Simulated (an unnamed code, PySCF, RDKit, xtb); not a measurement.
# Isomers of C2H6InN, a sample narrowed down, part 2 of 2

A sample of isomers of C2H6InN is drawn. Aim: find which of them has the lowest free energy at 298.15 K, then its properties. The sample is small against all isomers, and the most stable one of this formula need not be in it. One structure proposed beforehand is put among the starts (marked given), to see whether the search confirms or beats it.

xtb, the unnamed code and PySCF; isolated molecules. The steps go on from the part before.

## (10) Last filter: a higher level

Each finalist gets a single point at CCSD(T)/def2-SVP + MP2/def2-TZVPP - MP2/def2-SVP.

c094a, CCSD(T)/def2-SVP:

The input, input.yaml:

```yaml
crystal:
  periodic: [false, false, false]
  atoms:
    - {symbol: C, position_ang: [-1.009979, 0.803140, -1.389201]}
    - {symbol: C, position_ang: [-1.258935, -0.526390, -1.992118]}
    - {symbol: In, position_ang: [0.777494, -0.621448, -2.909605]}
    - {symbol: N, position_ang: [0.140450, 1.321169, -1.601670]}
    - {symbol: H, position_ang: [-1.771260, 1.333450, -0.783111]}
    - {symbol: H, position_ang: [0.301503, 2.238092, -1.181065]}
    - {symbol: H, position_ang: [0.953646, -0.108952, -4.557369]}
    - {symbol: H, position_ang: [2.025679, -1.453293, -2.038495]}
    - {symbol: H, position_ang: [-2.121902, -0.491730, -2.678124]}
    - {symbol: H, position_ang: [-1.498155, -1.271614, -1.214955]}
basis:
  gaussian:
    orbitals: def2-SVP
correlation:
  method: ccsd_t
  frozen_orbitals: {"N": 1, C: 1, In: 4, H: 0}
```

Launch:

```
dft run input.yaml --threads 2 --pin off --max-ram 5220MiB --events-out events.jsonl --progress --plain --runs-dir runs
```

The program printed, shortened:

```text
Warning: RAYON_NUM_THREADS=2 ignored (pool sized by the plan → 2); use --threads N
Functional definition: HF
  name "HF"
[...]
1084 factors; integrals over basis functions are off by at most 1.2e-3 eV
[...]
mean field -8782.22394021 eV, -322.7407769976 hartree, gradient 2.9e-6 eV, S^2 0.000000; 0 other end points of the search recorded, 0 dependent functions left out
7 core orbitals not correlated: weight in the atoms' cores, before any rotation towards them, 1.000 or more for the frozen orbitals, at most 0.000 for the correlated occupied ones
reference -8782.22394021 eV, -322.7407769976 hartree; 16, 16 occupied and 75, 75 virtual orbitals, 1084 factors
second order -14.56422839 eV of doubles, -0.00000000 eV of singles
cycle   1  -15.17212688 eV  change   -6.1e-1 eV  update   1.0e-1
[...]
cycle   9  -15.77617484 eV  change   -8.8e-6 eV  update   2.0e-5
perturbative correction -0.55865488 eV, -0.0205301880 hartree
Total energy: -8798.55876993 eV, -323.3410709174 hartree
```

Wall time 11 s (2 threads of Arm Neoverse V1, shared host).

## (11) c094a at MP2/def2-TZVPP

The input, input.yaml:

```yaml
crystal:
  periodic: [false, false, false]
  atoms:
    - symbol: C
      position_ang: [-1.009979, 0.803140, -1.389201]
    - symbol: C
      position_ang: [-1.258935, -0.526390, -1.992118]
    - symbol: In
      position_ang: [0.777494, -0.621448, -2.909605]
    - symbol: N
      position_ang: [0.140450, 1.321169, -1.601670]
    - symbol: H
      position_ang: [-1.771260, 1.333450, -0.783111]
    - symbol: H
      position_ang: [0.301503, 2.238092, -1.181065]
    - symbol: H
      position_ang: [0.953646, -0.108952, -4.557369]
    - symbol: H
      position_ang: [2.025679, -1.453293, -2.038495]
    - symbol: H
      position_ang: [-2.121902, -0.491730, -2.678124]
    - symbol: H
      position_ang: [-1.498155, -1.271614, -1.214955]
basis:
  gaussian:
    orbitals: def2-TZVPP
magnetization:
  spin_polarized: false
  initial_magnetization: 0
correlation:
  method: mp2
  frozen_orbitals: {"N": 1, C: 1, In: 4, H: 0}
```

Launch:

```
dft run input.yaml --threads 2 --pin off --max-ram 5220MiB --events-out events.jsonl --progress --plain --runs-dir runs
```

The program printed, shortened:

```text
Warning: RAYON_NUM_THREADS=2 ignored (pool sized by the plan → 2); use --threads N
[... 2 set-up lines as earlier in the session ...]
[...]
1518 factors; integrals over basis functions are off by at most 8.5e-4 eV
[...]
mean field -8786.53556296 eV, -322.8992262112 hartree, gradient 3.5e-6 eV, S^2 0.000000; 0 other end points of the search recorded, 0 dependent functions left out
7 core orbitals not correlated: weight in the atoms' cores, before any rotation towards them, 1.000 or more for the frozen orbitals, at most 0.000 for the correlated occupied ones
reference -8786.53556296 eV, -322.8992262112 hartree; 16, 16 occupied and 204, 204 virtual orbitals, 1518 factors
second order -22.73661485 eV of doubles, -0.00000000 eV of singles
Total energy: -8809.27217781 eV, -323.7347813954 hartree
```

It took 6 s on 2 threads of Arm Neoverse V1, shared host; peak memory 0.55 GiB.

## (12) c301a at CCSD(T)/def2-SVP

The input, input.yaml:

```yaml
crystal:
  periodic: [false, false, false]
  atoms:
    - {symbol: C, position_ang: [-0.934302, 1.623805, -1.415440]}
    - {symbol: C, position_ang: [-0.355029, 0.621615, -0.545202]}
    - {symbol: In, position_ang: [1.078797, -1.854553, 1.607797]}
    - {symbol: "N", position_ang: [0.106045, -0.175750, 0.147919]}
    - {symbol: H, position_ang: [-0.671912, 2.628552, -1.054781]}
    - {symbol: H, position_ang: [-0.550746, 1.497815, -2.437910]}
    - {symbol: H, position_ang: [-2.028710, 1.521000, -1.427284]}
    - {symbol: H, position_ang: [0.517130, -3.221929, 0.690125]}
    - {symbol: H, position_ang: [0.199330, -1.371951, 3.029402]}
    - {symbol: H, position_ang: [2.722499, -1.319904, 1.408376]}
basis:
  gaussian:
    orbitals: def2-SVP
correlation:
  method: ccsd_t
  frozen_orbitals: {"N": 1, C: 1, In: 4, H: 0}
```

Launch:

```
dft run input.yaml --threads 2 --pin off --max-ram 5220MiB --events-out events.jsonl --progress --plain --runs-dir runs
```

The program printed, shortened:

```text
Warning: RAYON_NUM_THREADS=2 ignored (pool sized by the plan → 2); use --threads N
[... 2 set-up lines as earlier in the session ...]
[...]
1084 factors; integrals over basis functions are off by at most 1.1e-3 eV
[...]
mean field -8782.41658433 eV, -322.7478565383 hartree, gradient 1.0e-6 eV, S^2 0.000000; 0 other end points of the search recorded, 0 dependent functions left out
7 core orbitals not correlated: weight in the atoms' cores, before any rotation towards them, 1.000 or more for the frozen orbitals, at most 0.000 for the correlated occupied ones
reference -8782.41658433 eV, -322.7478565383 hartree; 16, 16 occupied and 75, 75 virtual orbitals, 1084 factors
second order -14.47106053 eV of doubles, -0.00000000 eV of singles
cycle   1  -14.94500622 eV  change   -4.7e-1 eV  update   1.1e-1
[...]
cycle   9  -15.63654848 eV  change   -9.3e-6 eV  update   1.1e-5
perturbative correction -0.54616295 eV, -0.0200711183 hartree
Total energy: -8798.59929576 eV, -323.3425602144 hartree
```

It took 10 s on 2 threads of Arm Neoverse V1, shared host.

## (13) Putting it together

Energies in kcal/mol from c301a; G adds the thermal terms to the CCSD(T)/def2-SVP + MP2/def2-TZVPP - MP2/def2-SVP energy. The columns left of the relaxed level are at the tight-binding geometries.

```
label                   SMILES     spin  GFN2-xTB  HF/STO-3G  r2SCAN-D4/def2-SVP  PBE0-D4/def2-SVP  HF/def2-SVP  MP2/def2-SVP  CCSD(T)/def2-SVP + MP2/def2-TZVPP - MP2/def2-SVP    G  share at equilibrium     T1
c301a      [CH3][C][N][InH3] ‡  singlet       0.0        0.0                 0.0               0.0          0.0           0.0                                               0.0  0.0                93.8 %  0.011
c094a  [CH]1[CH2][InH2][NH]1 ‡  singlet       5.0       -1.7                -7.4              -7.0          4.4           2.3                                              -2.6  1.6                 6.0 %  0.013
c104d    [CH2][CH][NH][InH2] ‡  singlet       4.3       12.7                -2.8              -4.4          6.7           6.7                                              -0.1  3.9                 0.1 %  0.015
```

‡ marks the bonded skeleton alone, with all bonds drawn single: no Lewis structure was assigned that passes a check against the bond lengths.

Lowest found: c301a, `[CH3][C][N][InH3]` ‡, a singlet of point group C3. Bond lengths: C1–C2 1.448 Å, C2–N4 1.153 Å, In3–N4 2.428 Å, C1–H5 1.099 Å, C1–H6 1.099 Å, C1–H7 1.099 Å, In3–H8 1.740 Å, In3–H9 1.740 Å, In3–H10 1.740 Å. Some angles: C1–C2–N4 180.0°, C2–N4–In3 180.0°, C2–C1–H5 109.9°, C2–C1–H6 109.9°, C2–C1–H7 109.9°, N4–In3–H8 95.6°, N4–In3–H9 95.6°, N4–In3–H10 95.6°, H5–C1–H6 109.1°, H5–C1–H7 109.1°.

```xyz
10

C    -0.9343    1.6238   -1.4154
C    -0.3550    0.6216   -0.5452
In    1.0788   -1.8546    1.6078
N     0.1060   -0.1757    0.1479
H    -0.6719    2.6286   -1.0548
H    -0.5507    1.4978   -2.4379
H    -2.0287    1.5210   -1.4273
H     0.5171   -3.2219    0.6901
H     0.1993   -1.3720    3.0294
H     2.7225   -1.3199    1.4084
```

‡ marks the bonded skeleton alone, with all bonds drawn single: no Lewis structure was assigned that passes a check against the bond lengths.

## (14) Density, orbitals and dipole (PBE0/def2-TZVPD)

The input, input.yaml:

```yaml
crystal:
  periodic: [false, false, false]
  atoms:
    - symbol: C
      position_ang: [-0.934302, 1.623805, -1.415440]
    - symbol: C
      position_ang: [-0.355029, 0.621615, -0.545202]
    - symbol: In
      position_ang: [1.078797, -1.854553, 1.607797]
    - symbol: "N"
      position_ang: [0.106045, -0.175750, 0.147919]
    - symbol: H
      position_ang: [-0.671912, 2.628552, -1.054781]
    - symbol: H
      position_ang: [-0.550746, 1.497815, -2.437910]
    - symbol: H
      position_ang: [-2.028710, 1.521000, -1.427284]
    - symbol: H
      position_ang: [0.517130, -3.221929, 0.690125]
    - symbol: H
      position_ang: [0.199330, -1.371951, 3.029402]
    - symbol: H
      position_ang: [2.722499, -1.319904, 1.408376]
basis:
  gaussian:
    orbitals: def2-TZVPD
hamiltonian:
  xc: pbe0
output: {forces: true, orbitals: {seedname: orbitals}}
```

Launch:

```
dft run input.yaml --threads 2 --pin off --max-ram 5220MiB --events-out events.jsonl --progress --plain --runs-dir runs
```

The program printed, shortened:

```text
Warning: RAYON_NUM_THREADS=2 ignored (pool sized by the plan → 2); use --threads N
[... 2 set-up lines as earlier in the session ...]
[...]
1346 factors; their error is unknown
[...]
mean field -8831.35999286 eV, -324.5464936269 hartree, gradient 3.1e-5 eV, S^2 0.000000; 0 other end points of the search recorded, 0 dependent functions left out
[...]
reference -8831.36004554 eV, -324.5464955626 hartree; 23, 23 occupied and 198, 198 virtual orbitals, 1346 factors
[...]
Atom 5 at    -0.550746     1.497815    -2.437910 Å, force    -0.088765     0.021071     0.260499 eV/Å
Atom 6 at    -2.028710     1.521000    -1.427284 Å, force     0.275366     0.015480     0.011516 eV/Å
Atom 7 at     0.517130    -3.221929     0.690125 Å, force     0.028480     0.066053     0.045928 eV/Å
Atom 8 at     0.199330    -1.371951     3.029402 Å, force     0.043959    -0.024654    -0.068875 eV/Å
Atom 9 at     2.722499    -1.319904     1.408376 Å, force    -0.080520    -0.027326     0.010616 eV/Å
Dipole moment:    -0.603326     1.042883    -0.906368 e Å
```

Wall time 8.1 s (2 threads of Arm Neoverse V1, shared host); peak memory 0.55 GiB.

## (15) Frequencies after a tight-binding relaxation (GFN2-xTB)

The input, start.xyz:

```xyz
10
c301a
C     -0.934302     1.623805    -1.415440
C     -0.355029     0.621615    -0.545202
In     1.078797    -1.854553     1.607797
N      0.106045    -0.175750     0.147919
H     -0.671912     2.628552    -1.054781
H     -0.550746     1.497815    -2.437910
H     -2.028710     1.521000    -1.427284
H      0.517130    -3.221929     0.690125
H      0.199330    -1.371951     3.029402
H      2.722499    -1.319904     1.408376
```

Launch:

```
xtb start.xyz --gfn 2 --ohess tight
```

The program printed, shortened:

```text
[...]
         ::                     SUMMARY                     ::
         :::::::::::::::::::::::::::::::::::::::::::::::::::::
         :: total energy             -11.415749952974 Eh    ::
         :: gradient norm              0.000082999026 Eh/a0 ::
         :: HOMO-LUMO gap              3.315533034646 eV    ::
         ::.................................................::
         :: SCC energy               -11.608643755360 Eh    ::
         :: -> isotropic ES            0.019418592000 Eh    ::
         :: -> anisotropic ES          0.001457123629 Eh    ::
         :: -> anisotropic XC          0.017182144650 Eh    ::
         :: -> dispersion             -0.004502516105 Eh    ::
         :: repulsion energy           0.192893802386 Eh    ::
         :: add. restraining           0.000000000000 Eh    ::
         :: total charge              -0.000000000000 e     ::
         :::::::::::::::::::::::::::::::::::::::::::::::::::::
[...]
          | TOTAL ENERGY              -11.415749952976 Eh   |
          | TOTAL ENTHALPY            -11.345847325776 Eh   |
          | TOTAL FREE ENERGY         -11.385186103136 Eh   |
          | GRADIENT NORM               0.000082749550 Eh/α |
[...]
```

## (16) Electronic excitations (TD-CAM-B3LYP/def2-SVPD)

An in-house driver calls PySCF's response routines at TD-CAM-B3LYP/def2-SVPD; it has no typed input.

The program printed:

```text
coarse grid: 38400 points
cycle   1  E = -323.5319071389  dE = -2.066e+01  |g| = 1.938e+00  |ddm| = 1.392e+01
cycle   2  E = -323.2607215275  dE =  2.712e-01  |g| = 2.498e+00  |ddm| = 7.939e+00
cycle   3  E = -324.4191768342  dE = -1.158e+00  |g| = 4.844e-01  |ddm| = 3.116e+00
cycle   4  E = -324.4532433109  dE = -3.407e-02  |g| = 2.709e-01  |ddm| = 5.667e-01
cycle   5  E = -324.4683767890  dE = -1.513e-02  |g| = 9.205e-03  |ddm| = 2.661e-01
cycle   6  E = -324.4684107771  dE = -3.399e-05  |g| = 3.201e-03  |ddm| = 2.455e-02
cycle   7  E = -324.4684142476  dE = -3.471e-06  |g| = 9.612e-04  |ddm| = 6.686e-03
final grid: 79688 points
cycle   8  E = -324.4684414252  dE = -7.627e-08  |g| = 1.031e-03  |ddm| = 3.446e-03
cycle   9  E = -324.4684410346  dE =  3.906e-07  |g| = 1.741e-03  |ddm| = 2.597e-03
cycle  10  E = -324.4684416672  dE = -6.326e-07  |g| = 1.644e-04  |ddm| = 1.487e-03
cycle  11  E = -324.4684416739  dE = -6.679e-09  |g| = 1.421e-05  |ddm| = 2.274e-04
cycle  12  E = -324.4684416741  dE = -1.373e-10  |g| = 3.487e-06  |ddm| = 4.495e-05
converged SCF energy = -324.4684416741

Static polarisability (au): isotropic 74.816, principal 67.875 67.878 88.694

Singlet excitations
state   eV       nm        f      main configurations
  1   6.1680    201.0   0.00542   H->L+3 0.58, H->L 0.20
  2   6.1683    201.0   0.00541   H-1->L+3 0.57, H-1->L 0.20
  3   6.6327    186.9   0.00000   H->L+1 0.44, H-1->L+2 0.43
  4   6.7083    184.8   0.00758   H-1->L+2 0.44, H->L+1 0.43
  5   6.7089    184.8   0.00787   H->L+2 0.44, H-1->L+1 0.43
  6   6.8517    181.0   0.13355   H->L 0.41, H->L+3 0.24, H->L+4 0.19
  7   6.8520    180.9   0.13291   H-1->L 0.40, H-1->L+3 0.23, H-1->L+4 0.18
  8   6.8530    180.9   0.15679   H->L+2 0.41, H-1->L+1 0.35

Triplet excitations (Tamm-Dancoff, eV): 5.6992 5.6997 6.1648
```

The roots found:

```
excited state  energy (eV)  strength
            1        6.168    0.0054
            2        6.168    0.0054
            3        6.633    0.0000
            4        6.708    0.0076
            5        6.709    0.0079
            6        6.852    0.1336
            7        6.852    0.1329
            8        6.853    0.1568
```

## (17) The cation at the same geometry (PBE0/def2-TZVPD)

The input, input.yaml:

```yaml
crystal:
  periodic: [false, false, false]
  atoms:
    - {symbol: C, position_ang: [-0.934302, 1.623805, -1.415440]}
    - {symbol: C, position_ang: [-0.355029, 0.621615, -0.545202]}
    - {symbol: In, position_ang: [1.078797, -1.854553, 1.607797]}
    - {symbol: N, position_ang: [0.106045, -0.175750, 0.147919]}
    - {symbol: H, position_ang: [-0.671912, 2.628552, -1.054781]}
    - {symbol: H, position_ang: [-0.550746, 1.497815, -2.437910]}
    - {symbol: H, position_ang: [-2.028710, 1.521000, -1.427284]}
    - {symbol: H, position_ang: [0.517130, -3.221929, 0.690125]}
    - {symbol: H, position_ang: [0.199330, -1.371951, 3.029402]}
    - {symbol: H, position_ang: [2.722499, -1.319904, 1.408376]}
basis:
  gaussian:
    orbitals: def2-TZVPD
total_charge: 1
magnetization:
  spin_polarized: true
  initial_magnetization: 1
hamiltonian:
  xc: {name: PBE0}
```

Launch:

```
dft run input.yaml --threads 2 --pin off --max-ram 5220MiB --events-out events.jsonl --progress --plain --runs-dir runs
```

The program printed, shortened:

```text
Warning: RAYON_NUM_THREADS=2 ignored (pool sized by the plan → 2); use --threads N
[... 2 set-up lines as earlier in the session ...]
[...]
1346 factors; their error is unknown
[...]
mean field -8822.11285795 eV, -324.2066676867 hartree, gradient 1.6e-6 eV, S^2 0.763008; 6 other end points of the search recorded, 0 dependent functions left out
reference -8822.11289991 eV, -324.2066692287 hartree; 23, 22 occupied and 198, 199 virtual orbitals, 1346 factors
Total energy: -8822.11289991 eV, -324.2066692287 hartree
```

It took 2.5 min on 2 threads of Arm Neoverse V1, shared host; peak memory 0.97 GiB.

Difference from the parent: 9.25 eV.

## (18) The anion at the same geometry (PBE0/def2-TZVPD)

input.yaml, as its differences from that of step 17:

```diff
@@ -14,9 +14,6 @@
 basis:
-  gaussian:
-    orbitals: def2-TZVPD
-total_charge: 1
-magnetization:
-  spin_polarized: true
-  initial_magnetization: 1
-hamiltonian:
-  xc: {name: PBE0}
+  gaussian: {orbitals: def2-TZVPD}
+total_charge: -1
+magnetization: {spin_polarized: true, initial_magnetization: 1}
+hamiltonian: {xc: {name: PBE0}}
+scf: {lower_state_search: off}
```

Launch:

```
dft run input.yaml --threads 2 --pin off --max-ram 5220MiB --events-out events.jsonl --progress --plain --runs-dir runs
```

The program printed, shortened:

```text
Warning: RAYON_NUM_THREADS=2 ignored (pool sized by the plan → 2); use --threads N
[... 2 set-up lines as earlier in the session ...]
[...]
1346 factors; their error is unknown
[...]
mean field -8830.91744749 eV, -324.5302303844 hartree, gradient 3.1e-6 eV, S^2 0.750183; 0 other end points of the search recorded, 0 dependent functions left out
reference -8830.91749423 eV, -324.5302321021 hartree; 24, 23 occupied and 197, 198 virtual orbitals, 1346 factors
Total energy: -8830.91749423 eV, -324.5302321021 hartree
Checks for a lower state left out: stability, starts, cluster_reference, orbital_swaps, neighbouring_geometries, increment
```

Wall time 11 s (2 threads of Arm Neoverse V1, shared host); peak memory 0.64 GiB.

Parent less the species with the added electron: -0.44 eV. 

## (19) The triplet at the same geometry (PBE0/def2-TZVPD)

input.yaml, as its differences from that of step 18:

```diff
@@ -6,3 +6,3 @@
     - {symbol: In, position_ang: [1.078797, -1.854553, 1.607797]}
-    - {symbol: N, position_ang: [0.106045, -0.175750, 0.147919]}
+    - {symbol: "N", position_ang: [0.106045, -0.175750, 0.147919]}
     - {symbol: H, position_ang: [-0.671912, 2.628552, -1.054781]}
@@ -15,5 +15,3 @@
   gaussian: {orbitals: def2-TZVPD}
-total_charge: -1
-magnetization: {spin_polarized: true, initial_magnetization: 1}
-hamiltonian: {xc: {name: PBE0}}
-scf: {lower_state_search: off}
+magnetization: {spin_polarized: true, initial_magnetization: 2}
+hamiltonian: {xc: pbe0}
```

Launch:

```
dft run input.yaml --threads 2 --pin off --max-ram 5220MiB --events-out events.jsonl --progress --plain --runs-dir runs
```

The program printed, shortened:

```text
Warning: RAYON_NUM_THREADS=2 ignored (pool sized by the plan → 2); use --threads N
[... 2 set-up lines as earlier in the session ...]
[...]
1346 factors; their error is unknown
[...]
mean field -8825.77240546 eV, -324.3411535772 hartree, gradient 2.2e-6 eV, S^2 2.009265; 20 other end points of the search recorded, 0 dependent functions left out
reference -8825.77246682 eV, -324.3411558321 hartree; 24, 22 occupied and 197, 199 virtual orbitals, 1346 factors
Total energy: -8825.77246682 eV, -324.3411558321 hartree
```

Run time: 2.8 min. Hardware: 2 threads of Arm Neoverse V1, shared host; peak memory 1.1 GiB.

It lies 5.59 eV above the singlet.

## (20) Summary of results

The summary covers parts 1 to 2.

| quantity | value |
| --- | --- |
| lowest structure found | [CH3][C][N][InH3] ‡, singlet, C3 |
| next finalist | [CH]1[CH2][InH2][NH]1 ‡, singlet, 1.6 kcal/mol higher in G |
| share at equilibrium, among the finalists | 93.8 % |
| funnel | 33 starts, 26 minima at GFN2-xTB, 13 screening runs, 1 rescued, 4 relaxed, 3 ranked |
| harmonic wavenumbers, lowest and highest (PBE0-D4/def2-SVP) | 13i and 3187 cm⁻¹ |
| rotational constants, same geometry | 1.37, 0.03461 cm⁻¹ |
| dipole moment (PBE0/def2-TZVPD) | 7.24 D |
| HOMO energy (PBE0/def2-TZVPD) | -7.12 eV |
| LUMO energy (PBE0/def2-TZVPD) | -0.53 eV |
| HOMO–LUMO gap (PBE0/def2-TZVPD) | 6.59 eV |
| lowest excitation (TD-CAM-B3LYP/def2-SVPD) | 6.17 eV (f = 0.005) |
| lowest triplet excitation, same level, Tamm-Dancoff | 5.70 eV |
| vertical ionisation energy | 9.25 eV |
| vertical electron affinity | -0.44 eV (unbound: the value depends on the basis) |
| vertical triplet less singlet | +5.59 eV |

**Reading.** The search ends on `[CH3][C][N][InH3]` ‡. The margin, 1.6 kcal/mol, is modest. With 10 minima in the window unscreened, the next finalist need not be the second lowest, and margin and share hold for the finalists alone. The thermal terms turn the order: in electronic energy alone `[CH]1[CH2][InH2][NH]1` ‡ is lowest. With modes this soft, harmonic terms can't settle so small a difference. GFN2-xTB, HF/def2-SVP and MP2/def2-SVP already put its bonding pattern lowest among the structures in one piece; HF/STO-3G, r2SCAN-D4/def2-SVP and PBE0-D4/def2-SVP favour the singlet [CH]1[CH2][InH2][NH]1 ‡. Spin-orbit coupling, which matters for elements this heavy, is left out. 10 minima inside the window were never screened. A loose complex, c028a, lay -13.2 kcal/mol from the best structure in one piece at the screening level; it was neither relaxed nor ranked, and may be the true minimum. The structure proposed beforehand is the winner. The search is not exhaustive (a finite list of starts, one conformer a finalist), so a lower isomer can't be ruled out.

‡ marks the bonded skeleton alone, with all bonds drawn single: no Lewis structure was assigned that passes a check against the bond lengths.
